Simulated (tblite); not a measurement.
# GFN1-xTB run of C3H6Cl2 (1,1-dichloropropane)

What is the electronic atomisation energy of C3H6Cl2 (1,1-dichloropropane) at GFN1-xTB? 

The calculation is run with tblite 0.8.0.

10 further runs of the same task are left out: 10 set aside as unsound or not needed.

### Step 1. The system as given

C3H6Cl2: 11 atoms, total charge 0, spin state singlet. As SMILES, `CCC(Cl)Cl`. The shape is that of a PBE0-D4/def2-TZVP optimisation. This is one conformer, not always the lowest.

Bond lengths: C1–C2 1.516 Å, C2–C3 1.513 Å, C3–Cl4 1.779 Å, C3–Cl5 1.779 Å, C1–H6 1.091 Å, C1–H7 1.091 Å, C1–H8 1.091 Å, C2–H9 1.095 Å, C2–H10 1.095 Å, C3–H11 1.087 Å. Some angles: C1–C2–C3 115.4°, C2–C3–Cl4 111.7°, C2–C3–Cl5 111.7°, Cl4–C3–Cl5 110.3°, C1–C2–H9 110.4°, C1–C2–H10 110.4°, C3–C2–H9 106.6°, C3–C2–H10 106.6°, C2–C1–H6 111.2°, C2–C1–H7 111.2°.

### Step 2. Energy and gradient at GFN1-xTB

File run.py:

```python
import json
import numpy as np
from tblite.interface import Calculator

symbols = ["C", "C", "C", "Cl", "Cl", "H", "H", "H", "H", "H", "H"]
numbers = np.array([6, 6, 6, 17, 17, 1, 1, 1, 1, 1, 1])
positions = np.array([  # bohr
    [-1.501765, 0.490762, -1.896907],
    [0.094486, -1.212637, -0.237350],
    [1.418617, 0.087494, 1.936780],
    [-0.773087, 1.458491, 4.085966],
    [3.597850, 2.407889, 0.856424],
    [-0.356969, 1.969095, -2.765992],
    [-3.003720, 1.393673, -0.810693],
    [-2.376142, -0.610759, -3.404720],
    [1.567150, -2.137847, -1.357390],
    [-1.068073, -2.710245, 0.589784],
    [2.524863, -1.243629, 3.042837],
])

calc = Calculator("GFN1-xTB", numbers, positions, charge=0, uhf=0)
calc.set("verbosity", 0)
calc.set("accuracy", 0.1)
calc.add("spin-polarization", 1.0)
res = calc.singlepoint()

print(f"total energy: {res.get('energy') * 2625.4996:.8f} kJ/mol")
eps = np.atleast_2d(res.get("orbital-energies")) * 27.211386
occ = np.atleast_2d(res.get("orbital-occupations"))
filled = occ.sum(axis=0) if eps.shape[0] == 1 else occ[0]
homo = np.nonzero(filled > 0.5)[0].max()
print("  MO   occupation   energy/eV")
for i in range(max(0, homo - 4), min(eps.shape[1], homo + 5)):
    print(f"{i + 1:4d} {filled[i]:10.4f} {eps[0, i]:12.4f}")
mu = res.get("dipole") * 2.541746
print(f"|mu|: {np.linalg.norm(mu):.4f} D, components " + " ".join(f"{c:.4f}" for c in mu))
q = res.get("charges")
g = res.get("gradient")
print("atom     charge      dE/dx        dE/dy        dE/dz   (Eh/bohr)")
for i, s in enumerate(symbols):
    print(f"{s:<2}{i + 1:<3} {q[i]:9.4f} {g[i, 0]:12.7f} {g[i, 1]:12.7f} {g[i, 2]:12.7f}")
print(f"gradient norm {np.linalg.norm(g):.6f} Eh/bohr")
out = {k: np.asarray(res.get(k)).tolist() for k in ("energy", "gradient", "charges", "dipole", "orbital-energies", "orbital-occupations")}
out.update(symbols=symbols, positions=(positions * 0.529177210903).tolist())
json.dump(out, open("results.json", "w"))
```

Launch:

```
$ python run.py
```

What it wrote:

```text
total energy: -47486.52823449 kJ/mol
  MO   occupation   energy/eV
  12     1.0000     -13.4761
  13     1.0000     -12.8233
  14     1.0000     -12.7649
  15     1.0000     -12.5102
  16     1.0000     -12.3653
  17     0.0000      -6.1190
  18     0.0000      -5.3002
  19     0.0000      -3.6941
  20     0.0000      -3.4504
|mu|: 2.3026 D, components -0.1203 -2.1567 -0.7975
atom     charge      dE/dx        dE/dy        dE/dz   (Eh/bohr)
C 1     -0.0820    0.0036623   -0.0046755    0.0036196
C 2     -0.0509   -0.0042364    0.0083218   -0.0032041
C 3      0.1861   -0.0013053   -0.0083172   -0.0042725
Cl4     -0.1396    0.0004279   -0.0003352    0.0023178
Cl5     -0.1395    0.0021075    0.0000090    0.0010723
H 6      0.0357   -0.0009707    0.0003746   -0.0010481
H 7      0.0357   -0.0008046    0.0003930   -0.0011667
H 8      0.0355   -0.0007026    0.0003303   -0.0008573
H 9      0.0397    0.0004163   -0.0003546    0.0021834
H 10     0.0397    0.0020461    0.0000304    0.0009796
H 11     0.0396   -0.0006404    0.0042233    0.0003758
gradient norm 0.016749 Eh/bohr
```

Run time: 0.41 s. Hardware: 1 thread of Intel Xeon at 2.50GHz (Skylake/Cascade Lake), shared host.

### Step 3. The C atom: a single-point energy at GFN1-xTB

File calc.py:

```python
# GFN1-xTB single point
import json
import numpy as np
from tblite.interface import Calculator

symbols = ["C"]
numbers = np.array([6])
positions = np.array([  # bohr
    [0.000000, 0.000000, 0.000000],
])

xtb = Calculator("GFN1-xTB", numbers, positions, charge=0, uhf=2)
xtb.set("accuracy", 0.1)
xtb.add("spin-polarization", 1.0)
res = xtb.singlepoint()

print(f"total energy: {res.get('energy') * 627.5095:.8f} kcal/mol")
eps = np.atleast_2d(res.get("orbital-energies")) * 27.211386
occ = np.atleast_2d(res.get("orbital-occupations"))
filled = occ.sum(axis=0) if eps.shape[0] == 1 else occ[0]
homo = np.nonzero(filled > 0.5)[0].max()
print(f"HOMO {eps[0, homo]:.4f} eV")
if homo + 1 < eps.shape[1]:
    print(f"LUMO {eps[0, homo + 1]:.4f} eV, gap {eps[0, homo + 1] - eps[0, homo]:.4f} eV")
mu = res.get("dipole") * 2.541746
print(f"|mu|: {np.linalg.norm(mu):.4f} D, components " + " ".join(f"{c:.4f}" for c in mu))
q = res.get("charges")
print("Charges:", " ".join(f"{s}{i + 1}={c:+.4f}" for i, (s, c) in enumerate(zip(symbols, q))))
out = {k: np.asarray(res.get(k)).tolist() for k in ("energy", "gradient", "charges", "dipole", "orbital-energies", "orbital-occupations")}
out.update(symbols=symbols, positions=(positions * 0.529177210903).tolist())
json.dump(out, open("results.json", "w"))
```

Run the same way, it converges to -1.78467 Eh (log not shown).

### Step 4. The Cl atom: the energy at GFN1-xTB

File start.xyz:

```xyz
1

Cl     0.000000     0.000000     0.000000
```

File xtb_job.py:

```python
"""GFN1-xTB single point with ASE"""
import json
import numpy as np
from ase.io import read
from tblite.ase import TBLite
from ase.units import kJ, mol as mol_
from ase.units import Debye

molecule = read("start.xyz")
start = molecule.get_positions()

molecule.calc = TBLite(
    method="GFN1-xTB",
    multiplicity=2,
    accuracy=0.1,
    spin_polarization=1.0,
    verbosity=0,
)
print(f"Potential energy: {molecule.get_potential_energy() / (kJ / mol_):.6f} kJ/mol")
print(f"Dipole: {np.linalg.norm(molecule.get_dipole_moment()) / Debye:.4f} D")
print("Charges:", np.round(molecule.get_charges(), 4))
json.dump(dict(energy=molecule.get_potential_energy(), forces=molecule.get_forces().tolist(), dipole=molecule.get_dipole_moment().tolist(), charges=molecule.get_charges().tolist(),
               symbols=molecule.get_chemical_symbols(), start=start.tolist(), final=molecule.positions.tolist()), open("results.json", "w"))
```

Run the same way, it converges to -4.17438 Eh (log not shown).

### Step 5. The H atom: a single-point energy at GFN1-xTB

File calc.py:

```python
import json
import numpy as np
from ase import Atoms
from tblite.ase import TBLite
from ase.units import Hartree
from ase.units import Debye

atoms = Atoms(
    symbols=["H"],
    positions=[
        [0.000000, 0.000000, 0.000000],
    ],
)
start = atoms.get_positions()

atoms.calc = TBLite(
    method="GFN1-xTB",
    multiplicity=2,
    accuracy=0.1,
    spin_polarization=1.0,
)
print(f"E: {atoms.get_potential_energy() / Hartree:.6f} Eh")
print(f"Dipole: {np.linalg.norm(atoms.get_dipole_moment()) / Debye:.4f} D")
for a, q in zip(atoms, atoms.get_charges()):
    print(f"{a.symbol}{a.index + 1} {q:+.4f}")
json.dump(dict(energy=atoms.get_potential_energy(), forces=atoms.get_forces().tolist(), dipole=atoms.get_dipole_moment().tolist(), charges=atoms.get_charges().tolist(),
               symbols=atoms.get_chemical_symbols(), start=start.tolist(), final=atoms.positions.tolist()), open("results.json", "w"))
```

Launch:

```
$ python calc.py
```

What it wrote:

```text
------------------------------------------------------------
  cycle        total energy    energy error   density error
------------------------------------------------------------
      1    -0.4372419744618  -4.3724197E-01   5.0000000E-01
      2    -0.4372419744618   0.0000000E+00   3.0000000E-01
      3    -0.4372419744618   0.0000000E+00   1.7998200E-05
      4    -0.4372419744618   0.0000000E+00   1.4044321E-14
------------------------------------------------------------

 total:                                   0.001 sec
E: -0.437242 Eh
Dipole: 0.0000 D
H1 +0.0000
```

Wall time 0.54 s (1 thread of Intel Xeon at 2.50GHz (Skylake/Cascade Lake), shared host).

### Step 6. What came out

Level: GFN1-xTB.

| quantity | value |
| --- | --- |
| molecule: total energy | -18.08666 Eh |
| molecule: dipole moment | 2.30 D |
| molecule: HOMO energy | -12.37 eV |
| molecule: LUMO energy | -6.12 eV |
| molecule: HOMO–LUMO gap | 6.25 eV |
| molecule: largest force on an atom | 0.508 eV/Å |
| C atom: total energy | -1.78467 Eh |
| C atom: dipole moment | 0.00 D |
| C atom: HOMO energy (as the program lists it) | -11.29 eV |
| C atom: largest force on an atom | 0.000 eV/Å |
| Cl atom: total energy | -4.17438 Eh |
| Cl atom: dipole moment | 0.00 D |
| Cl atom: largest force on an atom | 0.000 eV/Å |
| H atom: total energy | -0.43724 Eh |
| H atom: dipole moment | 0.00 D |
| H atom: largest force on an atom | 0.000 eV/Å |
| electronic atomisation energy | 47.904 eV |

**Reading.** Taking the molecule apart into free atoms costs 47.90 eV (4622 kJ/mol), before zero-point energy and without spin-orbit coupling. The largest force (molecule) is 0.51 eV/Å: the shape isn't a stationary point for this species at this level. Tight-binding and semi-empirical models aren't fitted to free atoms, so this value can be far from the true one.
